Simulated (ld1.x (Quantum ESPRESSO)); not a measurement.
# Pseudopotential generation for molybdenum: RRKJ, LDA (PW92), part 2 of 2

Task: generate the file, and judge it by its errors in other configurations, its logarithmic derivatives, its ghosts and its cutoff.

ld1.x (Quantum ESPRESSO) 7.5; LDA (PW92), scalar-relativistic. Earlier steps stand in the parts before.

## 3. Testing the new file in other configurations

Mo.test.in reads:

```
 &input
   title='Mo', zed=42., rel=1, dft='PW', iswitch=2,
   config='[Kr] 4d4.5 5s0 5p0'
 /
 &test
   file_pseudo='Mo.UPF', nconf=10,
   configts(1)='4d4.5 5s0 5p0',
   configts(2)='4d5 5s1 5p0',
   configts(3)='4d5 5s0 5p0',
   configts(4)='4d4 5s0 5p0',
   configts(5)='4d2 5s0 5p0',
   configts(6)='4d4 5s1 5p0',
   configts(7)='4d3 5s0 5p0',
   configts(8)='4d4 5s2 5p0',
   configts(9)='4d4.5 5s0 5p0', lsdts(9)=1,
   configts(10)='4d5 5s1 5p0', lsdts(10)=1
 /
```

Command:

```bash
$ ld1.x < Mo.test.in > Mo.test.out
```

Mo.test.out, the pseudopotential blocks:

```text
     ---------------------- Testing the pseudopotential ----------------------

     Mo
     scalar relativistic calculation

     atomic number is 42.00   valence charge is  6.00
     dft =PW   lsd =0 sic =0 latt =0  beta=0.20 tr2=1.0E-14
     mesh =1229 r(mesh) = 100.71859 xmin = -7.00 dx = 0.01250

     n l     nl             e AE (Ry)        e PS (Ry)    De AE-PS (Ry)
     3 2     4D   1( 4.50)       -1.14826       -1.14826        0.00000
     1 0     5S   1( 0.00)       -1.02311       -1.02311        0.00000
     2 1     5P   1( 0.00)       -0.68213       -0.68213       -0.00000

     eps = 1.5E-15  iter = 12

     Etot =   -8087.829194 Ry,   -4043.914597 Ha, -110040.522042 eV
     Etotps =   -32.923700 Ry,     -16.461850 Ha,    -447.949752 eV

     Ekin =      17.251309 Ry,       8.625655 Ha,     234.716022 eV
     Encl =     -16.935396 Ry,      -8.467698 Ha,    -230.417806 eV
     Ehrt =      10.104559 Ry,       5.052280 Ha,     137.479535 eV
     Ecxc =     -23.279879 Ry,     -11.639939 Ha,    -316.738884 eV
     (Ecc =     -18.019467 Ry,      -9.009733 Ha,    -245.167337 eV)
     Epseu=     -20.064293 Ry,     -10.032147 Ha,    -272.988619 eV

     ---------------------- End of pseudopotential test ----------------------

     ---------------------- Testing the pseudopotential ----------------------

     Mo
     scalar relativistic calculation

     atomic number is 42.00   valence charge is  6.00
     dft =PW   lsd =0 sic =0 latt =0  beta=0.20 tr2=1.0E-14
     mesh =1229 r(mesh) = 100.71859 xmin = -7.00 dx = 0.01250

     n l     nl             e AE (Ry)        e PS (Ry)    De AE-PS (Ry)
     3 2     4D   1( 5.00)       -0.28905       -0.28545       -0.00360
     1 0     5S   1( 1.00)       -0.31766       -0.31778        0.00012
     2 1     5P   1( 0.00)       -0.08532       -0.08620        0.00088

     eps = 7.8E-15  iter = 10

     Etot =   -8088.838139 Ry,   -4044.419069 Ha, -110054.249435 eV
     Etotps =   -33.931116 Ry,     -16.965558 Ha,    -461.656356 eV
     dEtot_ae =      -1.008945 Ry
     dEtot_ps =      -1.007417 Ry,   Delta E=      -0.001528 Ry

     Ekin =      17.458403 Ry,       8.729202 Ha,     237.533679 eV
     Encl =     -22.281034 Ry,     -11.140517 Ha,    -303.148907 eV
     Ehrt =      14.699813 Ry,       7.349907 Ha,     200.001149 eV
     Ecxc =     -23.918621 Ry,     -11.959311 Ha,    -325.429420 eV
     (Ecc =     -18.019467 Ry,      -9.009733 Ha,    -245.167337 eV)
     Epseu=     -19.889678 Ry,      -9.944839 Ha,    -270.612856 eV

     ---------------------- End of pseudopotential test ----------------------

     ---------------------- Testing the pseudopotential ----------------------

     Mo
     scalar relativistic calculation

     atomic number is 42.00   valence charge is  6.00
     dft =PW   lsd =0 sic =0 latt =0  beta=0.20 tr2=1.0E-14
     mesh =1229 r(mesh) = 100.71859 xmin = -7.00 dx = 0.01250

     n l     nl             e AE (Ry)        e PS (Ry)    De AE-PS (Ry)
     3 2     4D   1( 5.00)       -0.78342       -0.77644       -0.00698  !
     1 0     5S   1( 0.00)       -0.74546       -0.74620        0.00074
     2 1     5P   1( 0.00)       -0.44582       -0.44706        0.00124

     eps = 1.6E-16  iter = 10

     Etot =   -8088.310570 Ry,   -4044.155285 Ha, -110047.071493 eV
     Etotps =   -33.403092 Ry,     -16.701546 Ha,    -454.472224 eV
     dEtot_ae =      -0.481376 Ry
     dEtot_ps =      -0.479393 Ry,   Delta E=      -0.001983 Ry

     Ekin =      18.057063 Ry,       9.028531 Ha,     245.678852 eV
     Encl =     -18.859527 Ry,      -9.429763 Ha,    -256.596931 eV
     Ehrt =      11.931384 Ry,       5.965692 Ha,     162.334747 eV
     Ecxc =     -23.651280 Ry,     -11.825640 Ha,    -321.792051 eV
     (Ecc =     -18.019467 Ry,      -9.009733 Ha,    -245.167337 eV)
     Epseu=     -20.880733 Ry,     -10.440366 Ha,    -284.096842 eV

     ---------------------- End of pseudopotential test ----------------------

     ---------------------- Testing the pseudopotential ----------------------

     Mo
     scalar relativistic calculation

     atomic number is 42.00   valence charge is  6.00
     dft =PW   lsd =0 sic =0 latt =0  beta=0.20 tr2=1.0E-14
     mesh =1229 r(mesh) = 100.71859 xmin = -7.00 dx = 0.01250

     n l     nl             e AE (Ry)        e PS (Ry)    De AE-PS (Ry)
     3 2     4D   1( 4.00)       -1.54769       -1.55985        0.01216  !
     1 0     5S   1( 0.00)       -1.32284       -1.32414        0.00130
     2 1     5P   1( 0.00)       -0.94218       -0.94290        0.00072

     eps = 9.1E-15  iter =  7

     Etot =   -8087.156557 Ry,   -4043.578279 Ha, -110031.370356 eV
     Etotps =   -32.248214 Ry,     -16.124107 Ha,    -438.759298 eV
     dEtot_ae =       0.672636 Ry
     dEtot_ps =       0.675486 Ry,   Delta E=      -0.002850 Ry

     Ekin =      16.183383 Ry,       8.091691 Ha,     220.186138 eV
     Encl =     -14.968045 Ry,      -7.484022 Ha,    -203.650626 eV
     Ehrt =       8.294118 Ry,       4.147059 Ha,     112.847219 eV
     Ecxc =     -22.845591 Ry,     -11.422796 Ha,    -310.830102 eV
     (Ecc =     -18.019467 Ry,      -9.009733 Ha,    -245.167337 eV)
     Epseu=     -18.912078 Ry,      -9.456039 Ha,    -257.311926 eV

     ---------------------- End of pseudopotential test ----------------------

     ---------------------- Testing the pseudopotential ----------------------

     Mo
     scalar relativistic calculation

     atomic number is 42.00   valence charge is  6.00
     dft =PW   lsd =0 sic =0 latt =0  beta=0.20 tr2=1.0E-14
     mesh =1229 r(mesh) = 100.71859 xmin = -7.00 dx = 0.01250

     n l     nl             e AE (Ry)        e PS (Ry)    De AE-PS (Ry)
     3 2     4D   1( 2.00)       -3.41717       -3.50549        0.08832  !
     1 0     5S   1( 0.00)       -2.69999       -2.73654        0.03655  !
     2 1     5P   1( 0.00)       -2.17466       -2.21696        0.04230  !

     eps = 9.0E-19  iter =  7

     Etot =   -8082.256974 Ry,   -4041.128487 Ha, -109964.708134 eV
     Etotps =   -27.251356 Ry,     -13.625678 Ha,    -370.773587 eV
     dEtot_ae =       5.572219 Ry
     dEtot_ps =       5.672344 Ry,   Delta E=      -0.100124 Ry

     Ekin =       9.566338 Ry,       4.783169 Ha,     130.156660 eV
     Encl =      -7.206228 Ry,      -3.603114 Ha,     -98.045723 eV
     Ehrt =       2.310866 Ry,       1.155433 Ha,      31.440929 eV
     Ecxc =     -20.643933 Ry,     -10.321966 Ha,    -280.875017 eV
     (Ecc =     -18.019467 Ry,      -9.009733 Ha,    -245.167337 eV)
     Epseu=     -11.278399 Ry,      -5.639200 Ha,    -153.450436 eV

     ---------------------- End of pseudopotential test ----------------------

     ---------------------- Testing the pseudopotential ----------------------

     Mo
     scalar relativistic calculation

     atomic number is 42.00   valence charge is  6.00
     dft =PW   lsd =0 sic =0 latt =0  beta=0.20 tr2=1.0E-14
     mesh =1229 r(mesh) = 100.71859 xmin = -7.00 dx = 0.01250

     n l     nl             e AE (Ry)        e PS (Ry)    De AE-PS (Ry)
     3 2     4D   1( 4.00)       -0.95352       -0.96336        0.00984  !
     1 0     5S   1( 1.00)       -0.82922       -0.82769       -0.00154
     2 1     5P   1( 0.00)       -0.50782       -0.50664       -0.00118

     eps = 1.7E-15  iter = 12

     Etot =   -8088.231017 Ry,   -4044.115508 Ha, -110045.989121 eV
     Etotps =   -33.322376 Ry,     -16.661188 Ha,    -453.374026 eV
     dEtot_ae =      -0.401823 Ry
     dEtot_ps =      -0.398677 Ry,   Delta E=      -0.003146 Ry

     Ekin =      15.834328 Ry,       7.917164 Ha,     215.437001 eV
     Encl =     -18.844981 Ry,      -9.422491 Ha,    -256.399029 eV
     Ehrt =      11.036853 Ry,       5.518426 Ha,     150.164031 eV
     Ecxc =     -23.225757 Ry,     -11.612879 Ha,    -316.002526 eV
     (Ecc =     -18.019467 Ry,      -9.009733 Ha,    -245.167337 eV)
     Epseu=     -18.122818 Ry,      -9.061409 Ha,    -246.573504 eV

     ---------------------- End of pseudopotential test ----------------------

     ---------------------- Testing the pseudopotential ----------------------

     Mo
     scalar relativistic calculation

     atomic number is 42.00   valence charge is  6.00
     dft =PW   lsd =0 sic =0 latt =0  beta=0.20 tr2=1.0E-14
     mesh =1229 r(mesh) = 100.71859 xmin = -7.00 dx = 0.01250

     n l     nl             e AE (Ry)        e PS (Ry)    De AE-PS (Ry)
     3 2     4D   1( 3.00)       -2.43373       -2.48140        0.04767  !
     1 0     5S   1( 0.00)       -1.97906       -1.99102        0.01196  !
     2 1     5P   1( 0.00)       -1.52343       -1.53570        0.01227  !

     eps = 5.7E-17  iter =  7

     Etot =   -8085.174857 Ry,   -4042.587428 Ha, -110004.407948 eV
     Etotps =   -30.237466 Ry,     -15.118733 Ha,    -411.401680 eV
     dEtot_ae =       2.654337 Ry
     dEtot_ps =       2.686234 Ry,   Delta E=      -0.031897 Ry

     Ekin =      13.309186 Ry,       6.654593 Ha,     181.080702 eV
     Encl =     -11.034126 Ry,      -5.517063 Ha,    -150.126930 eV
     Ehrt =       4.960774 Ry,       2.480387 Ha,      67.494767 eV
     Ecxc =     -21.821905 Ry,     -10.910953 Ha,    -296.902147 eV
     (Ecc =     -18.019467 Ry,      -9.009733 Ha,    -245.167337 eV)
     Epseu=     -15.651395 Ry,      -7.825697 Ha,    -212.948073 eV

     ---------------------- End of pseudopotential test ----------------------

     ---------------------- Testing the pseudopotential ----------------------

     Mo
     scalar relativistic calculation

     atomic number is 42.00   valence charge is  6.00
     dft =PW   lsd =0 sic =0 latt =0  beta=0.20 tr2=1.0E-14
     mesh =1229 r(mesh) = 100.71859 xmin = -7.00 dx = 0.01250

     n l     nl             e AE (Ry)        e PS (Ry)    De AE-PS (Ry)
     3 2     4D   1( 4.00)       -0.42616       -0.43640        0.01023  !
     1 0     5S   1( 2.00)       -0.37293       -0.37089       -0.00204
     2 1     5P   1( 0.00)       -0.11353       -0.11273       -0.00079

     eps = 8.3E-15  iter = 15

     Etot =   -8088.827530 Ry,   -4044.413765 Ha, -110054.105104 eV
     Etotps =   -33.917084 Ry,     -16.958542 Ha,    -461.465443 eV
     dEtot_ae =      -0.998337 Ry
     dEtot_ps =      -0.993385 Ry,   Delta E=      -0.004952 Ry

     Ekin =      15.506864 Ry,       7.753432 Ha,     210.981630 eV
     Encl =     -22.287687 Ry,     -11.143843 Ha,    -303.239425 eV
     Ehrt =      13.937917 Ry,       6.968959 Ha,     189.635028 eV
     Ecxc =     -23.576823 Ry,     -11.788412 Ha,    -320.779021 eV
     (Ecc =     -18.019467 Ry,      -9.009733 Ha,    -245.167337 eV)
     Epseu=     -17.497356 Ry,      -8.748678 Ha,    -238.063655 eV

     ---------------------- End of pseudopotential test ----------------------

     ---------------------- Testing the pseudopotential ----------------------

     Mo
     scalar relativistic calculation

     atomic number is 42.00   valence charge is  6.00
     dft =PW   lsd =1 sic =0 latt =0  beta=0.20 tr2=1.0E-14
     mesh =1229 r(mesh) = 100.71859 xmin = -7.00 dx = 0.01250

     n l     nl             e AE (Ry)        e PS (Ry)    De AE-PS (Ry)
     3 2     4D   1( 4.50)       -1.21801       -1.21891        0.00090
     1 0     5S   1( 0.00)       -1.06518       -1.06735        0.00217
     2 1     5P   1( 0.00)       -0.70896       -0.70998        0.00101
     3 2     4D   2( 0.00)       -1.01293       -1.00738       -0.00555  !
     1 0     5S   2( 0.00)       -0.93175       -0.92817       -0.00358
     2 1     5P   2( 0.00)       -0.61783       -0.61591       -0.00192

     eps = 7.7E-15  iter =  7

     Etot =   -8088.055661 Ry,   -4044.027830 Ha, -110043.603283 eV
     Etotps =   -33.157498 Ry,     -16.578749 Ha,    -451.130737 eV
     dEtot_ae =      -0.226467 Ry
     dEtot_ps =      -0.233798 Ry,   Delta E=       0.007331 Ry

     Ekin =      17.434768 Ry,       8.717384 Ha,     237.212102 eV
     Encl =     -16.942342 Ry,      -8.471171 Ha,    -230.512307 eV
     Ehrt =      10.196944 Ry,       5.098472 Ha,     138.736496 eV
     Ecxc =     -23.559995 Ry,     -11.779997 Ha,    -320.550061 eV
     (Ecc =     -18.019467 Ry,      -9.009733 Ha,    -245.167337 eV)
     Epseu=     -20.286873 Ry,     -10.143436 Ha,    -276.016966 eV

     ---------------------- End of pseudopotential test ----------------------

     ---------------------- Testing the pseudopotential ----------------------

     Mo
     scalar relativistic calculation

     atomic number is 42.00   valence charge is  6.00
     dft =PW   lsd =1 sic =0 latt =0  beta=0.20 tr2=1.0E-14
     mesh =1229 r(mesh) = 100.71859 xmin = -7.00 dx = 0.01250

     n l     nl             e AE (Ry)        e PS (Ry)    De AE-PS (Ry)
     3 2     4D   1( 5.00)       -0.34323       -0.33878       -0.00445
     1 0     5S   1( 1.00)       -0.35521       -0.35599        0.00078
     2 1     5P   1( 0.00)       -0.10386       -0.10471        0.00085
     3 2     4D   2( 0.00)       -0.12618       -0.11574       -0.01044  !
     1 0     5S   2( 0.00)       -0.20041       -0.19702       -0.00340
     2 1     5P   2( 0.00)       -0.02307       -0.02254       -0.00054

     eps = 3.7E-15  iter = 12

     Etot =   -8089.138066 Ry,   -4044.569033 Ha, -110058.330150 eV
     Etotps =   -34.239703 Ry,     -17.119852 Ha,    -465.854898 eV
     dEtot_ae =      -1.308872 Ry
     dEtot_ps =      -1.316004 Ry,   Delta E=       0.007132 Ry

     Ekin =      17.661415 Ry,       8.830707 Ha,     240.295791 eV
     Encl =     -22.419085 Ry,     -11.209543 Ha,    -305.027194 eV
     Ehrt =      14.923397 Ry,       7.461699 Ha,     203.043166 eV
     Ecxc =     -24.300465 Ry,     -12.150233 Ha,    -330.624672 eV
     (Ecc =     -18.019467 Ry,      -9.009733 Ha,    -245.167337 eV)
     Epseu=     -20.104965 Ry,     -10.052483 Ha,    -273.541989 eV

     ---------------------- End of pseudopotential test ----------------------
```

Excitation and ionisation energies from 4d4.5 5s0 5p0, with the error of the potential. Spin-polarised rows fill open shells by Hund's rule and count from the unpolarised reference.

| valence configuration | charge | ΔE all-electron (eV) | error AE − PS (meV) |
| --- | --- | --- | --- |
| 4d5 5s1 5p0 | 0 | -13.727 | -21 |
| 4d5 5s0 5p0 | +1 | -6.549 | -27 |
| 4d4 5s0 5p0 | +2 | 9.152 | -39 |
| 4d2 5s0 5p0 | +4 | 75.814 | -1362 |
| 4d4 5s1 5p0 | +1 | -5.467 | -43 |
| 4d3 5s0 5p0 | +3 | 36.114 | -434 |
| 4d4 5s2 5p0 | 0 | -13.583 | -67 |
| 4d4.5 5s0 5p0 (spin-polarised) | +1.5 | -3.081 | +100 |
| 4d5 5s1 5p0 (spin-polarised) | 0 | -17.808 | +97 |

## 4. Does it scatter like the atom?

Taken from the files of the generation run. The phase is arctan(r·u′/u) with u = r·R, unwrapped, with energies in Ry. A pole is an energy at which the radial function vanishes at the test radius. The pseudo phase is shifted by a multiple of π to meet the all-electron one at the reference energy. Levels narrower than the energy grid can be missing from the poles. The last column is the largest difference on the grid between −1 and +1 Ry.

| channel | radius (bohr) | reference (Ry) | poles AE | poles PS | window around the reference with phases within 0.05 rad (Ry) | largest difference near zero (rad) |
| --- | --- | --- | --- | --- | --- | --- |
| s | 2.98 | -1.02 | 0.59 | 0.48, 4.61 | below 1.4 | 0.025 |
| p | 2.98 | -0.68 | 1.60 | 1.32 | below 2.0 | 0.029 |
| d | 2.98 | -1.15 | -0.89, 3.53 | -0.88 | below 0.0 | 0.463 |

Phases (rad) along the scan:

```csv
E (Ry),d AE,d PS,p AE,p PS
-3.00,1.339,1.341,1.346,1.326
-2.52,1.302,1.306,1.305,1.291
-2.04,1.232,1.238,1.248,1.236
-1.56,0.990,1.004,1.149,1.141
-1.08,-1.322,-1.320,0.930,0.926
-0.60,-1.715,-1.700,0.220,0.220
-0.12,-1.863,-1.823,-0.920,-0.942
0.36,-2.070,-1.954,-1.310,-1.336
0.84,-2.658,-2.195,-1.456,-1.486
1.32,-3.905,-2.843,-1.536,-1.571
1.80,-4.382,-3.869,-1.592,-1.636
2.28,-4.547,-4.306,-1.639,-1.699
2.76,-4.631,-4.476,-1.687,-1.779
3.24,-4.686,-4.565,-1.746,-1.910
3.72,-4.729,-4.620,-1.837,-2.224
4.20,-4.767,-4.658,-2.029,-3.244
4.68,-4.808,-4.688,-2.678,-4.132
```

## 5. Cutoff and ghost test in a Bessel basis

A separate test, outside the generator: the pseudo-atom's Hamiltonian at the reference potential is diagonalised in spherical Bessel functions j_l(qr) that vanish at 20 bohr, with q² up to the cutoff.

All-electron valence levels (Ry): 5p -0.6821, 4d -1.1483, 5s -1.0231. The lowest levels of each channel (Ry) by cutoff; the last column sums, over occupied levels, occupation times the distance from the level at 400 Ry. A positive value at high cutoff is not a bound level.

```csv
cutoff (Ry),p #1,p #2,d #1,s #1,f #1,Σ f·Δε (mRy)
8,-14.3477,-0.5924,-0.5840,-1.0188,-0.1595,2539.2
10,-26.9701,-0.6381,-0.6702,-1.0204,-0.1595,2151.2
12,-39.4999,-0.6616,-0.7896,-1.0220,-0.1595,1614.2
15,-52.0218,-0.6776,-0.9157,-1.0228,-0.1596,1046.7
18,-55.4370,-0.6811,-1.0559,-1.0230,-0.1596,415.5
25,-56.5881,-0.6820,-1.1325,-1.0230,-0.1596,71.0
30,-56.6208,-0.6821,-1.1459,-1.0231,-0.1596,10.9
35,-56.6394,-0.6821,-1.1481,-1.0231,-0.1596,0.7
40,-56.6401,-0.6821,-1.1483,-1.0231,-0.1596,0.1
45,-56.6471,-0.6821,-1.1483,-1.0231,-0.1596,0.1
400,-56.6595,-0.6822,-1.1483,-1.0231,-0.1596,0.0
```

The sum stays within 10 mRy from 35 Ry and within 1 mRy from 35 Ry. The sum leaves out empty levels, which can need more. Ghost test: ghost state, bound below the all-electron valence or empty levels of the same l: p at -770.9 eV.

## 6. What came out

This closing draws on all 2 parts.

| quantity | value |
| --- | --- |
| cutoffs for 10 and 1 mRy, occupied levels | 35 Ry and 35 Ry |
| bound ghosts | p at -770.89 eV |
| largest test error (AE − PS), unpolarised tests | -1362 meV, for 4d2 5s0 5p0 |
| largest phase difference near zero energy, channels read | 0.463 rad |

A bound ghost (p) makes it unfit for use: electrons can fall into a state that the atom doesn't have. By total energies transferability is poor: the largest error is 1362 meV on 75.8 eV, for 4d2 5s0 5p0. That test lies far up in energy; among those under 40 eV, nearer to bonding, the largest error is 434 meV. By its cutoff, 35 Ry for the looser tolerance, it is soft on the atom at that tolerance. Near zero energy the largest phase difference among the channels read is 0.46 rad, in the d channel. All of this concerns the isolated atom, not yet a solid.

The calculation behind this took 1.7 s (wall time) on one thread of Arm Neoverse V1. The machine was shared with other jobs.
